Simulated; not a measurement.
# PtTe (zincblende): which electronic and magnetic state is lowest

Aim: start PtTe (zincblende) from several magnetic orders or shell fillings at one geometry and see which ends lowest. This structure was made by substitution into a known type, so it needn't be the compound's stable form.

Computed with an electronic-structure code (DFT r²SCAN, scalar-relativistic, plane waves, PAW, unless a step's input says otherwise).

## Step 1: The system as given

The structure is cubic, space group F-43m (No. 216). Conventional cell: a = 5.975 Å, b = 5.975 Å, c = 5.975 Å, α = 90.00°, β = 90.00°, γ = 90.00°. Pt (site symmetry -43m) is surrounded by 4 Te at 2.59 Å. Te (site symmetry -43m) has 4 Pt at 2.59 Å in its first shell of neighbours.

As a file:

```cif
data_structure
_symmetry_space_group_name_H-M 'P 1'
_symmetry_Int_Tables_number 1
_cell_length_a 4.2252
_cell_length_b 4.2252
_cell_length_c 4.2252
_cell_angle_alpha 60.000
_cell_angle_beta 60.000
_cell_angle_gamma 60.000
_cell_volume 53.34
loop_
_atom_site_label
_atom_site_type_symbol
_atom_site_fract_x
_atom_site_fract_y
_atom_site_fract_z
_atom_site_occupancy
Pt1 Pt 0.00000 0.00000 0.00000 1
Te1 Te 0.25000 0.25000 0.25000 1
```

This cell comes from an earlier session at r²SCAN: 26.668 Å³/atom at 0.01 GPa, on a 10×10×10 mesh, a metal on this mesh, no moment left.

## Step 2: No spin polarisation

input.yaml

```yaml
crystal:
  lattice:
    - [0.0, 2.9876685032, 2.9876685032]
    - [2.9876685032, 0.0, 2.9876685032]
    - [2.9876685032, 2.9876685032, 0.0]
  atoms:
    - { symbol: Pt, position: [0.0, 0.0, 0.0] }
    - { symbol: Te, position: [0.25, 0.25, 0.25] }
basis:
  ecutwfc: 500
  ecutrho_ratio: 4
kpoints:
  mp_grid: { grid: [10, 10, 10] }
hamiltonian:
  xc: r2scan
scf:
  occupations: { method: gaussian, width: 0.05 }
output:
  forces: true
  stress: true
  eigenvalues: true
```

On the command line:

```bash
> dft run input.yaml --threads 2 --pin off --max-ram 2662MiB --backend cpu --events-out ev --progress --plain --runs-dir out
```

The log of the run, shortened:

```text
Warning: RAYON_NUM_THREADS=2 ignored (pool sized by the plan → 2); use --threads N
[...]
Pseudopotentials: kind: paw
Pseudopotential: Pt, paw, valence charge 18, recommended cutoff 500 eV (meta_gga), Pt.paw
Pseudopotential: Te, paw, valence charge 16, recommended cutoff 500 eV (meta_gga), Te.paw
Functional definition: r2SCAN
[...]
Crystal: 2 atoms, lattice volume = 53.337 Å³
Basis set: ecut = 500 eV, 1363 PW (Γ), exchange–correlation on 128×128×128 points (64 copies of the dense FFT grid, shifted against one another)
Bands: 21, of which v1, the nominal top of the filled ones, is band 17 counted from 1 (16 counted from 0)
Symmetry: 24 space group operations
Space group: F-43m (ITA 216), of the structure as read, at distance tolerance 3.8e-5 Å
k-points: 47 of 1000 (time reversal used)
[...]
SCF iter   1: F=—  HF=-19531.853339 eV  |F-HF|=—  |Δ(HF+E_count)|=         —  Δρ=7.73e-3  dr2=3.85e-2  dr2_τ=1.53e-2  ethr=1.77e-3  ⟨swp⟩=6.0  Hψ=4949  notcnv=0
[...]
SCF iter   6: F=-19531.851087 eV  HF=-19531.851087 eV  |F-HF|=3.92e-9  |Δ(HF+E_count)|=   1.36e-7  Δρ=4.21e-6  dr2=5.42e-9  dr2_τ=4.98e-10  ethr=2.94e-10  ⟨swp⟩=7.3  Hψ=4744  notcnv=0
[...]
SCF converged after 6 iterations
Free energy (F): -19531.851087 eV
[...]
E sigma→0 (E₀):  -19531.850195 eV
Entropy (-TS):   -0.001784 eV (-0.892 meV/atom)
Fermi energy:    11.491979 eV
[...]
--- Forces (eV/Å), atoms counted from 1 ---
  atom   1  Pt    -0.00000000     0.00000000     0.00000000
  atom   2  Te    -0.00000000     0.00000000    -0.00000000
[...]
--- Stress (GPa, compression-positive) ---
        0.011553       0.000000       0.000000
       -0.000000       0.011553      -0.000000
        0.000000      -0.000000       0.011553
  P = ⅓ Tr σ = 0.0116 GPa (0.116 kbar)
--- Band table (eV; the first three rows and the last of 47) ---
  k-point 0: bands = ["-88.8270", "-42.4959", "-42.4959", "-42.4959", "-26.9819", "-26.9819", "-26.9819", "-26.9642", "-26.9642", "-1.9597", "6.2050", "6.2050", "6.2050", "8.3949", "8.3949", "13.7830", "14.3066", "14.3066", "14.3066", "17.4815", "17.4815"]
[...]
```

It took 6.2 s on 2 threads of Arm Neoverse V1, shared host; peak memory 0.52 GiB.

This gives: volume 26.668 Å³/atom, pressure 0.01 GPa, metallic.

## Step 3: Antiferromagnetic, doubled cell, propagation vector (0, 0, 1/2)

input.yaml

```yaml
crystal:
  lattice:
    - [0.0, 2.9876685032, 2.9876685032]
    - [2.9876685032, 0.0, 2.9876685032]
    - [5.9753370064, 5.9753370064, 0.0]
  atoms:
    - { symbol: Pt, position: [0.0, 0.0, 0.0], spin: 2.0 }
    - { symbol: Te, position: [0.25, 0.25, 0.125] }
    - { symbol: Pt, position: [0.0, 0.0, 0.5], spin: -2.0 }
    - { symbol: Te, position: [0.25, 0.25, 0.625] }
basis:
  ecutwfc: 500
  ecutrho_ratio: 4
kpoints:
  mp_grid: { grid: [10, 10, 5] }
hamiltonian:
  xc: r2scan
scf:
  occupations: { method: gaussian, width: 0.05 }
output:
  forces: true
  stress: true
  eigenvalues: true
  populations: true
  write_density: true
  write_potential: true
  elf: true
  volumetric_format: npy
magnetization:
  spin_polarized: true
```

On the command line:

```bash
> dft run input.yaml --threads 2 --pin off --max-ram 2662MiB --backend cpu --events-out ev --progress --plain --runs-dir out
```

The log of the run:

```text
Warning: RAYON_NUM_THREADS=2 ignored (pool sized by the plan → 2); use --threads N
Engine: dft, aarch64-unknown-linux-gnu
Pseudopotentials: kind: paw
Pseudopotential: Pt, paw, valence charge 18, recommended cutoff 500 eV (meta_gga), Pt.paw
Pseudopotential: Te, paw, valence charge 16, recommended cutoff 500 eV (meta_gga), Te.paw
Functional definition: r2SCAN
  parameter k0 = 0.174
  parameter k1 = 0.065
  parameter a1 = 4.9479
  exchange = r2scan_x(k0 = k0, k1 = k1, a1 = a1)
  correlation = r2scan_c
Crystal: 4 atoms, lattice volume = 106.674 Å³
Basis set: ecut = 500 eV, 2713 PW (Γ), exchange–correlation on 128×128×256 points (64 copies of the dense FFT grid, shifted against one another)
Bands: 44, of which v1, the nominal top of the filled ones, is band 34 counted from 1 (33 counted from 0)
Symmetry: 6 space group operations
Space group: R3m (ITA 160), of the structure as read, at distance tolerance 4.7e-5 Å
Magnetic group: BNS 160.68 (UNI 1298), of the structure as read, at distance tolerance 4.7e-5 Å
k-points: 58 of 500 (time reversal used)
Non-local potential: Pt, projectors of the file, l = 0: 3, l = 1: 2, l = 2: 2, l = 3: 1
Non-local potential: Te, projectors of the file, l = 0: 2, l = 1: 2, l = 2: 2, l = 3: 2
PAW form: soft (Blöchl's): semilocal exchange-correlation on the pseudo side does not see the compensation charge
PAW frozen core: Pt, regenerated for the run's functional (the file was generated under x = pbe(κ = 0.804, μ = 0.2195149727645171), c = pbe(β = 0.06672455060314922))
PAW frozen core: Te, regenerated for the run's functional (the file was generated under x = pbe(κ = 0.804, μ = 0.2195149727645171), c = pbe(β = 0.06672455060314922))
PAW one-centre angular grid: Pt, 590 points (default); XC on 160 Gauss nodes
PAW one-centre angular grid: Te, 590 points (default); XC on 160 Gauss nodes
Initial density: superposition of atomic densities (chi_scale 0.1, normalization cell)
Starting moments: Σ|m| = 4 μB on 2 of 4 sites
Starting magnetic order: antiferromagnet; a translation exchanges its spin sublattices: spin-degenerate at every k-point
Initial wavefunctions: pseudopotential atomic-orbital guess
Functional: x = r2scan, c = r2scan; τ floored in thin density (d = 2e-4 eV/Å³)
iter 1 solved again at ethr=1.09e-3 eV; its pass at ethr=3.10e-3 eV (dr2=7.42e-1 eV) is discarded
SCF iter   1: F=—  HF=-39062.718075 eV  |F-HF|=—  |Δ(HF+E_count)|=         —  Δρ=2.82e-2 (↑2.82e-2 ↓2.82e-2)  dr2=9.53e-1  dr2_τ=9.16e-2  dr2_m=5.00e-1  M=0.000 μB ∫|m|=1.252 μB  β_m=0.30  ethr=1.09e-3  ⟨swp⟩=2.1  Hψ=15146  notcnv=0
Mixer restart at iter 1: flushing history
preconditioner: auto → Kerker (q_TF=auto, 2.531 Å⁻¹)  [metal: Δε(μ)=0.013 eV  Ē_g=10.252 eV  σ=0.050 eV  W_gap=0.14  n_scr=28 (ndim 8)  ℏωp=20.3 eV  f_vac=0.056  D(μ)=2.77/eV (n_scr^D=22)]
spin=Collinear: Kerker preconditioning applied to the charge; magnetization (m = ρ↑ − ρ↓) channel mixes plain (no charge-response kernel on spin).
SCF iter   2: F=—  HF=-39062.729005 eV  |F-HF|=—  |Δ(HF+E_count)|=   1.09e-2  Δρ=2.00e-2 (↑2.00e-2 ↓2.00e-2)  dr2=3.35e-1  dr2_τ=1.06e-2  dr2_m=2.76e-1  M=0.000 μB ∫|m|=1.103 μB  β_m=0.30  ethr=1.09e-3  ⟨swp⟩=2.2  Hψ=4016  notcnv=0  κ⁻¹=1.0e0(r=1)
SCF iter   3: F=—  HF=-39063.243608 eV  |F-HF|=—  |Δ(HF+E_count)|=   5.15e-1  Δρ=1.30e-2 (↑1.30e-2 ↓1.30e-2)  dr2=1.37e-1  dr2_τ=2.85e-3  dr2_m=1.21e-1  M=0.000 μB ∫|m|=0.806 μB  β_m=0.30  ethr=4.93e-4  ⟨swp⟩=2.1  Hψ=3366  notcnv=0  defer=239  κ⁻¹=1.3e-1(r=2)
SCF iter   4: F=—  HF=-39063.688195 eV  |F-HF|=—  |Δ(HF+E_count)|=         —  Δρ=6.20e-3 (↑6.20e-3 ↓6.20e-3)  dr2=3.03e-2  dr2_τ=1.27e-3  dr2_m=3.27e-2  M=0.000 μB ∫|m|=0.219 μB  β_m=0.30  ethr=2.02e-4  ⟨swp⟩=2.9  Hψ=4989  notcnv=0  defer=239
Mixer restart at iter 4: flushing history
SCF iter   5: F=—  HF=-39063.689479 eV  |F-HF|=—  |Δ(HF+E_count)|=   1.28e-3  Δρ=4.75e-3 (↑4.75e-3 ↓4.75e-3)  dr2=1.75e-2  dr2_τ=1.77e-4  dr2_m=1.94e-2  M=0.000 μB ∫|m|=0.180 μB  β_m=0.30  ethr=4.46e-5  ⟨swp⟩=1.0  Hψ=3016  notcnv=0  defer=239  κ⁻¹=1.0e0(r=1)
SCF iter   6: F=—  HF=-39063.699104 eV  |F-HF|=—  |Δ(HF+E_count)|=   9.62e-3  Δρ=1.31e-3 (↑1.31e-3 ↓1.31e-3)  dr2=3.01e-3  dr2_τ=2.38e-5  dr2_m=1.15e-3  M=0.000 μB ∫|m|=0.070 μB  β_m=0.30  ethr=2.58e-5  ⟨swp⟩=2.0  Hψ=4573  notcnv=0  defer=240  κ⁻¹=2.5e-2(r=2)
SCF iter   7: F=—  HF=-39063.700874 eV  |F-HF|=—  |Δ(HF+E_count)|=   1.77e-3  Δρ=6.60e-4 (↑6.60e-4 ↓6.60e-4)  dr2=1.62e-3  dr2_τ=9.16e-6  dr2_m=1.25e-4  M=0.000 μB ∫|m|=0.039 μB  β_m=0.30  ethr=4.43e-6  ⟨swp⟩=2.4  Hψ=3690  notcnv=0  defer=240  κ⁻¹=7.5e-3(r=3)
[... 1 line left out ...]
SCF iter   9: F=—  HF=-39063.702140 eV  |F-HF|=—  |Δ(HF+E_count)|=   4.24e-5  Δρ=1.35e-4 (↑1.35e-4 ↓1.35e-4)  dr2=9.09e-5  dr2_τ=4.18e-7  dr2_m=4.08e-6  M=0.000 μB ∫|m|=0.006 μB  β_m=0.30  ethr=3.13e-7  ⟨swp⟩=2.3  Hψ=3288  notcnv=0  defer=240  κ⁻¹=1.2e-4(r=5)
SCF iter  10: F=—  HF=-39063.702170 eV  |F-HF|=—  |Δ(HF+E_count)|=   2.94e-5  Δρ=6.84e-5 (↑6.84e-5 ↓6.84e-5)  dr2=8.36e-6  dr2_τ=2.36e-7  dr2_m=1.89e-6  M=0.000 μB ∫|m|=0.003 μB  β_m=0.30  ethr=1.34e-7  ⟨swp⟩=2.0  Hψ=3492  notcnv=0  defer=240  κ⁻¹=1.8e-5(r=6)
SCF iter  11: F=—  HF=-39063.702172 eV  |F-HF|=—  |Δ(HF+E_count)|=   2.00e-6  Δρ=3.79e-5 (↑3.79e-5 ↓3.79e-5)  dr2=2.49e-6  dr2_τ=6.73e-8  dr2_m=4.53e-7  M=0.000 μB ∫|m|=0.002 μB  β_m=0.30  ethr=1.23e-8  ⟨swp⟩=2.0  Hψ=4505  notcnv=0  defer=240  κ⁻¹=8.7e-6(r=7)
SCF iter  12: F=—  HF=-39063.702174 eV  |F-HF|=—  |Δ(HF+E_count)|=   2.20e-6  Δρ=1.50e-5 (↑1.50e-5 ↓1.50e-5)  dr2=3.85e-7  dr2_τ=2.82e-9  dr2_m=7.00e-8  M=0.000 μB ∫|m|=0.001 μB  β_m=0.30  ethr=3.66e-9  ⟨swp⟩=2.0  Hψ=4508  notcnv=0  defer=240  κ⁻¹=3.1e-6(r=8)
SCF iter  13: F=—  HF=-39063.702174 eV  |F-HF|=—  |Δ(HF+E_count)|=   1.84e-7  Δρ=5.08e-6 (↑5.08e-6 ↓5.08e-6)  dr2=2.52e-8  dr2_τ=2.14e-9  dr2_m=1.13e-8  M=0.000 μB ∫|m|=0.000 μB  β_m=0.30  ethr=5.66e-10  ⟨swp⟩=2.0  Hψ=4044  notcnv=0  defer=240  κ⁻¹=5.9e-7(r=8)
SCF iter  14: F=—  HF=-39063.702174 eV  |F-HF|=—  |Δ(HF+E_count)|=   1.02e-8  Δρ=3.83e-6 (↑3.83e-6 ↓3.83e-6)  dr2=1.40e-8  dr2_τ=6.48e-10  dr2_m=6.45e-9  M=0.000 μB ∫|m|=0.000 μB  β_m=0.30  ethr=3.70e-11  ⟨swp⟩=2.0  Hψ=4511  notcnv=0  defer=240  κ⁻¹=1.4e-6(r=8)
SCF iter  15: F=—  HF=-39063.702174 eV  |F-HF|=—  |Δ(HF+E_count)|=   1.95e-9  Δρ=1.59e-6 (↑1.59e-6 ↓1.59e-6)  dr2=2.72e-9  dr2_τ=7.85e-11  dr2_m=1.34e-9  M=0.000 μB ∫|m|=0.000 μB  β_m=0.30  ethr=2.06e-11  ⟨swp⟩=2.0  Hψ=4508  notcnv=0  defer=240  κ⁻¹=6.2e-7(r=8)
SCF iter  16: F=—  HF=-39063.702174 eV  |F-HF|=—  |Δ(HF+E_count)|=   1.56e-8  Δρ=8.98e-7 (↑8.98e-7 ↓8.98e-7)  dr2=5.80e-10  dr2_τ=2.38e-11  dr2_m=2.96e-10  M=0.000 μB ∫|m|=0.000 μB  β_m=0.30  ethr=4.00e-12  ⟨swp⟩=2.6  Hψ=4633  notcnv=0  defer=240  κ⁻¹=2.0e-6(r=8)
SCF iter  17: F=—  HF=-39063.702174 eV  |F-HF|=—  |Δ(HF+E_count)|=   4.48e-9  Δρ=5.82e-7 (↑5.82e-7 ↓5.82e-7)  dr2=2.14e-10  dr2_τ=1.20e-11  dr2_m=1.56e-10  M=0.000 μB ∫|m|=0.000 μB  β_m=0.30  ethr=1.00e-12  ⟨swp⟩=11.5  Hψ=16853  notcnv=0  κ⁻¹=1.1e-6(r=8)
SCF iter  18: F=-39063.702174 eV  HF=-39063.702174 eV  |F-HF|=2.69e-10  |Δ(HF+E_count)|=   1.39e-9  Δρ=3.02e-7 (↑3.02e-7 ↓3.02e-7)  dr2=8.61e-11  dr2_τ=4.30e-12  dr2_m=5.61e-11  M=0.000 μB ∫|m|=0.000 μB  ethr=1.00e-12  ⟨swp⟩=7.0  Hψ=12148  notcnv=0
SCF 1 converged in 18 iterations: F = -39063.702174 eV  dr2 = 8.61e-11
WARN: the starting moments were not kept: the SCF closed with an absolute magnetisation of 4.2e-5 μB, where they sum to 4 μB in size (2 sites). That is at most 0.1 of that sum. Measured as dr2_m measures the in/out step, that magnetisation stands 9.7e-11 eV from none, at or under the dr2_threshold of 1.0e-7 eV: it is no larger than a step whose dr2_m would equal this threshold. The system may hold no moment; this SCF shows only that its start led to no more than that. To try another start: raise the starting moments (crystal.atoms[].spin, magnetization.per_species, magnetization.initial_magnetization, or on a non-collinear deck that types none of these the spinor_matrix: blocks that start its atoms; where the total moment is fixed, keep their sum and leave initial_magnetization as it is; typed ones take the place of any that the run laid by itself, positive ones on a crystal's lanthanoids without a Hubbard term where scf.initial_density.shell_occupations: [] is typed) or, if the notice of its spin-set hold's release reads "site moments contracting" or "site moments show no strong build", lengthen the hold (scf.mixing.spin_hold: { on: { confirm: 4 } }). Each may lead to a state that holds a moment. A second SCF, from the converged charge density, with the starting moments and any scf.initial_density.shell_occupations laid on it anew, would have followed, and was not run: the deck does not ask for one (magnetization.retry_lost_moments is false, the default). To let it run, set magnetization.retry_lost_moments: true and run the deck again, where that key's refused combinations let it; where memory then withholds it, that run's warning says so.
SCF converged after 18 iterations
Magnetization: 0.0000 μB (34.0000 up, 34.0000 down)
Absolute magnetization: 0.0000 μB (∫|ρ↑−ρ↓|, with the PAW one-centre terms)
Spin contamination: 0.0000 ħ² per cell (⟨S²⟩ above its minimum at these occupations)
Per-site moments (μB) at R_I (Å): [(-3.1105804059328593e-6, 1.0673011890163546), (-4.567474852183849e-6, 1.0673011890163546), (3.11058040593286e-6, 1.0673011890163546), (4.567474852183849e-6, 1.0673011890163546)]
Free energy (F): -39063.702174 eV
Harris-Foulkes:  -39063.702174 eV  (|F-HF|=2.69e-10)
Internal energy: -39063.698607 eV  (E = F + TS)
E sigma→0 (E₀):  -39063.700390 eV
Entropy (-TS):   -0.003567 eV (-0.892 meV/atom)
Fermi energy:    11.491997 eV
--- Per-component energies (eV) ---
  E_band       = -1185.073913
  E_kinetic    = 1639.420046
  E_local      = -7417.193501  (includes V_loc(G=0)·N_el)
  E_nonlocal   = -214.821297
  E_hartree    = 3516.579449
  E_xc         = -729.548291
  E_vxc        = -898.630580  (∫ρ·V_xc dr)
  E_paw        = -28336.785137  (= ΣΔE_a)
  E_vpaw       = -1384.759842  (= ΣTr[D̂ρ^β])
  E_aug_tail   = 0.000217  (compensation charges beyond the density's cutoff)
  E_vtau       = 57.752482  (kinetic-family band-sum trace: ∫τ·v_τ [+ j·A + Jᵃ·Aᵃ] dr)
  E_ewald      = -7521.456814
  E_core_change = 0.106722  (= ΣΔE_core)
  E_smearing   = -0.003567  (= −TS)
  E_closure    = -0.000000  (closes the sum)
  Σ components = -39063.702174   (vs F -39063.702174, Δ=0.00e0)
--- Forces (eV/Å), atoms counted from 1 ---
  atom   1  Pt     0.00000014     0.00000014    -0.00000014
  atom   2  Te     0.00000010     0.00000010    -0.00000010
  atom   3  Pt     0.00000014     0.00000014    -0.00000014
  atom   4  Te     0.00000010     0.00000010    -0.00000010
  max |Σ_I F_I| component: 4.67e-7 eV/Å
--- Stress (GPa, compression-positive) ---
        0.011503       0.000000      -0.000000
        0.000000       0.011503      -0.000000
       -0.000000      -0.000000       0.011503
  P = ⅓ Tr σ = 0.0115 GPa (0.115 kbar)
--- Band table (eV; the first three rows and the last of 116) ---
  k-point 0 ↑: bands = ["-88.8270", "-88.8269", "-42.4976", "-42.4960", "-42.4960", "-42.4958", "-42.4958", "-42.4958", "-26.9866", "-26.9823", "-26.9823", "-26.9819", "-26.9819", "-26.9819", "-26.9642", "-26.9642", "-26.9634", "-26.9634", "-1.9597", "-0.9933", "5.5882", "6.2051", "6.2051", "6.2051", "6.5174", "6.5174", "8.3949", "8.3949", "8.5057", "8.5057", "8.7758", "12.3464", "12.3464", "13.7830", "14.3066", "14.3066", "14.3066", "14.7446", "17.4815", "17.4815", "17.4815", "18.7645", "18.7645", "20.0309"]
  k-point 1 ↑: bands = ["-88.8270", "-88.8269", "-42.4974", "-42.4960", "-42.4960", "-42.4960", "-42.4958", "-42.4958", "-26.9862", "-26.9824", "-26.9823", "-26.9823", "-26.9820", "-26.9820", "-26.9641", "-26.9641", "-26.9635", "-26.9635", "-1.8802", "-1.1014", "5.6225", "6.1257", "6.2406", "6.2406", "6.4958", "6.4958", "8.3827", "8.3827", "8.4642", "8.4642", "9.1537", "12.5272", "12.5272", "12.9729", "14.0837", "14.0837", "14.6215", "14.7712", "17.4457", "17.7166", "17.7166", "18.7350", "18.7350", "19.8939"]
  k-point 2 ↑: bands = ["-88.8270", "-88.8269", "-42.4970", "-42.4964", "-42.4959", "-42.4959", "-42.4959", "-42.4959", "-26.9850", "-26.9835", "-26.9822", "-26.9822", "-26.9821", "-26.9821", "-26.9639", "-26.9639", "-26.9637", "-26.9637", "-1.6612", "-1.3656", "5.7429", "5.9372", "6.3298", "6.3298", "6.4289", "6.4289", "8.3682", "8.3682", "8.3945", "8.3945", "10.1688", "11.5620", "12.9895", "12.9895", "13.5687", "13.5687", "14.8170", "14.8241", "17.9356", "18.2027", "18.2027", "18.5828", "18.5828", "19.0145"]
  k-point 57 ↓: bands = ["-88.8269", "-88.8269", "-42.4971", "-42.4971", "-42.4969", "-42.4968", "-42.4963", "-42.4961", "-26.9862", "-26.9858", "-26.9842", "-26.9840", "-26.9825", "-26.9824", "-26.9635", "-26.9635", "-26.9631", "-26.9628", "-0.8181", "-0.6741", "5.7944", "5.8279", "6.1563", "6.2839", "6.7604", "7.1510", "8.2145", "8.2291", "8.3472", "8.5195", "9.2032", "9.6427", "9.6827", "9.9392", "10.9987", "11.8540", "16.3974", "17.4657", "17.9514", "17.9849", "18.8843", "19.8404", "20.2403", "20.5389"]
--- Löwdin populations: 4 sites ---
  site symbol       q [e]    m [muB]
     0     Pt     17.8767    -0.0000
     1     Te     15.8803    -0.0000
     2     Pt     17.8767     0.0000
     3     Te     15.8803     0.0000
  spilling = 0.007147 (of n_electrons = 68.000000)
```

Run time: 3.3 min. Hardware: 2 threads of Arm Neoverse V1, shared host; peak memory 1.1 GiB.

Result: volume 26.668 Å³/atom, pressure 0.01 GPa, metallic, no moment left.

Density in a lattice plane of the grid's cell (edges 4.23 and 8.45 Å, at 0.000 of the third edge), which holds Pt.

Ten even steps from ' ' (0.03 e/Å³) to '@' (11.93 e/Å³):
```
**##==..              --
..::..                  
                        
                        
                        
                        
                        
..                  ..::
**--              ..==##
@@##::              ::##
**##--..              --
..::..                  
                        
                        
                        
                        
                        
..                  ..::
**--              ..==##
@@##::              ::##
```
Columns run along the first of these edges and rows up along the second, over one cell in 12 and 20 even steps from the bottom left corner. Atoms in the plane (fractional): Pt at (0.00, 0.00), Pt at (1.00, 0.50).

ELF in the same plane.

Values, 12 rows by 6 columns:
```
0.54 0.54 0.28 0.14 0.14 0.28
0.33 0.35 0.33 0.14 0.03 0.14
0.42 0.52 0.52 0.41 0.14 0.14
0.33 0.52 0.45 0.52 0.33 0.28
0.55 0.36 0.52 0.52 0.36 0.54
0.67 0.54 0.33 0.41 0.33 0.54
0.55 0.54 0.28 0.14 0.14 0.28
0.33 0.36 0.33 0.14 0.03 0.14
0.42 0.52 0.52 0.41 0.14 0.14
0.33 0.52 0.45 0.52 0.33 0.28
0.54 0.37 0.52 0.52 0.36 0.54
0.67 0.54 0.33 0.42 0.33 0.54
```
Columns run along the first of these edges and rows up along the second, over one cell in 6 and 12 even steps from the bottom left corner. Atoms in the plane (fractional): Pt at (0.00, 0.00), Pt at (1.00, 0.50).

Both are smooth fields of the valence electrons: close to the nuclei they are not physical.

The highest ELF values outside the cores: 0.55 beside Te, off the lines to its neighbours, 1.2 Å from Te; 0.55 on the Te–Pt line, 1.2 Å from Te.

ELF in the plane through atom 1 (Pt) and two of its nearest Te neighbours, 7.2 Å on a side, that atom in the middle and its first bond to the right.

Values, 10 rows by 13 columns:
```
0.36 0.30 0.25 0.41 0.51 0.52 0.44 0.14 0.03 0.07 0.21 0.28 0.27
0.67 0.63 0.35 0.50 0.12 0.08 0.46 0.39 0.04 0.01 0.03 0.05 0.05
0.66 0.59 0.33 0.51 0.18 0.12 0.48 0.38 0.05 0.02 0.06 0.07 0.05
0.28 0.26 0.23 0.37 0.53 0.48 0.34 0.29 0.25 0.45 0.52 0.53 0.35
0.06 0.05 0.03 0.12 0.27 0.53 0.66 0.54 0.39 0.45 0.09 0.20 0.49
0.06 0.04 0.02 0.12 0.27 0.55 0.66 0.53 0.39 0.45 0.07 0.20 0.50
0.45 0.18 0.04 0.05 0.20 0.29 0.28 0.26 0.24 0.45 0.54 0.47 0.34
0.41 0.46 0.08 0.01 0.04 0.06 0.07 0.05 0.04 0.18 0.29 0.59 0.66
0.40 0.48 0.09 0.02 0.03 0.05 0.05 0.03 0.03 0.17 0.31 0.64 0.67
0.42 0.31 0.23 0.33 0.50 0.52 0.38 0.12 0.03 0.08 0.24 0.29 0.28
```
Atoms in the plane (Å from the middle): Pt (-3.4, 2.4), Te (-0.9, 2.4), Pt (0.0, 0.0), Te (2.6, 0.0), Pt (3.4, -2.4).

(Continued in part 2 of 2.)
